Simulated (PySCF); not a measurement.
# InH3 (SMILES [InH3]): CCSD(T)/LANL2DZ (core potential)

Aim: the vertical ionisation energy of InH3 at CCSD(T)/LANL2DZ (core potential), from 2 runs. 

The calculation is run with PySCF 2.14.0.

7 further runs of the same task are left out: 7 set aside as unsound or not needed.

### Step 1. The system as given

The species is InH3 (4 atoms), meant as a singlet with charge 0. As SMILES, `[InH3]`. The coordinates come from a PBE0-D4/def2-TZVP relaxation.

Bond lengths: In1–H2 1.724 Å, In1–H3 1.724 Å, In1–H4 1.724 Å. Angles: H2–In1–H3 120.0°, H2–In1–H4 120.0°, H3–In1–H4 120.0°.

### Step 2. A single-point energy at CCSD(T)/LANL2DZ (core potential)

input.py reads:

```python
from pyscf import gto, cc

mol = gto.M(
    atom='''
In     0.013900    -0.015100    -0.005100
H      0.415500     1.516000     0.678200
H     -1.095600    -0.107300    -1.321400
H      0.721800    -1.454000     0.628000
''',
    basis='lanl2dz',
    charge=0,
    verbose=3,
    max_memory=1860,
    ecp={'In': 'lanl2dz'},
)

myscf = mol.RHF()
myscf.conv_tol = 1e-10
myscf.kernel()
if not myscf.converged:
    myscf = myscf.newton().run(myscf.mo_coeff, myscf.mo_occ)

mycc = cc.CCSD(myscf)
mycc.kernel()
e_t = mycc.ccsd_t()
e_final = mycc.e_tot + e_t
print('Final energy', e_final)
```

The run is started by

```bash
$ OMP_NUM_THREADS=1 python input.py
```

The log of the run:

```text
converged SCF energy = -3.47752605334493
E(CCSD) = -3.534200718382193  E_corr = -0.0566746650372616
CCSD(T) correction = -0.000634127302890212
Final energy -3.5348348456850833
```

It took 1 s on 1 thread of Intel Xeon Platinum 8259CL at 2.50GHz (Skylake/Cascade Lake), shared host; peak memory 0.12 GiB.

### Step 3. The doublet cation

input.py reads:

```python
from pyscf import gto, cc

mol = gto.Mole()
mol.atom = '''
In     0.013900    -0.015100    -0.005100
H      0.415500     1.516000     0.678200
H     -1.095600    -0.107300    -1.321400
H      0.721800    -1.454000     0.628000
'''
mol.verbose = 3
mol.spin = 1
mol.max_memory = 1860
mol.ecp = {'In': 'lanl2dz'}
mol.charge = 1
mol.basis = 'lanl2dz'
mol.build()

hf = mol.UHF()
hf.conv_tol = 1e-10
hf.kernel()
if not hf.converged:
    hf = hf.newton().run(hf.mo_coeff, hf.mo_occ)

mycc = cc.CCSD(hf)
mycc.kernel()
e_t = mycc.ccsd_t()
e_final = mycc.e_tot + e_t
print('Final energy', e_final)
```

The run is started by

```bash
$ OMP_NUM_THREADS=1 python input.py
```

The log of the run:

```text
converged SCF energy = -3.10343503671949  <S^2> = 0.88234559  2S+1 = 2.1282346
E(UCCSD) = -3.154621739614157  E_corr = -0.05118670289466665
UCCSD(T) correction = -0.000800477061549925
Final energy -3.155422216675707
```

Wall time 1.1 s (1 thread of Intel Xeon Platinum 8259CL at 2.50GHz (Skylake/Cascade Lake), shared host); peak memory 0.12 GiB.

### Step 4. Outcome

At CCSD(T)/LANL2DZ (core potential):

```
                                                                  quantity        value
                                                singlet InH3: total energy  -3.53483 Eh
                        singlet InH3: dipole moment (Hartree–Fock density)       0.00 D
                         singlet InH3: HOMO energy (Hartree–Fock orbitals)    -11.13 eV
                         singlet InH3: LUMO energy (Hartree–Fock orbitals)      0.52 eV
                       singlet InH3: HOMO–LUMO gap (Hartree–Fock orbitals)     11.65 eV
                                          singlet InH3: correlation energy    -57.3 mEh
                                              singlet InH3: (T) correction    -0.63 mEh
                                               singlet InH3: T1 diagnostic        0.011
                                              doublet cation: total energy  -3.15542 Eh
doublet cation: HOMO energy (Hartree–Fock orbitals) (highest over α and β)    -16.89 eV
 doublet cation: LUMO energy (Hartree–Fock orbitals) (lowest over α and β)     -9.37 eV
                                        doublet cation: correlation energy    -52.0 mEh
                                            doublet cation: (T) correction    -0.80 mEh
                         doublet cation: ⟨S²⟩ of the reference determinant        0.882
                                             doublet cation: T1 diagnostic        0.035
                        vertical ionisation energy (to the doublet cation)    10.324 eV
```

**Reading.** Removing an electron at fixed nuclei costs 10.32 eV (996 kJ/mol). Mulliken charges (singlet InH3) of the mean-field density run from -0.21 on H2 to +0.64 on In1; they depend strongly on the basis. The triples (singlet InH3) make up 1.1 % of the correlation energy. ⟨S²⟩ (doublet cation) is 0.88 where a pure doublet has 0.75: the reference is spin-contaminated. The triples (doublet cation) make up 1.5 % of the correlation energy.
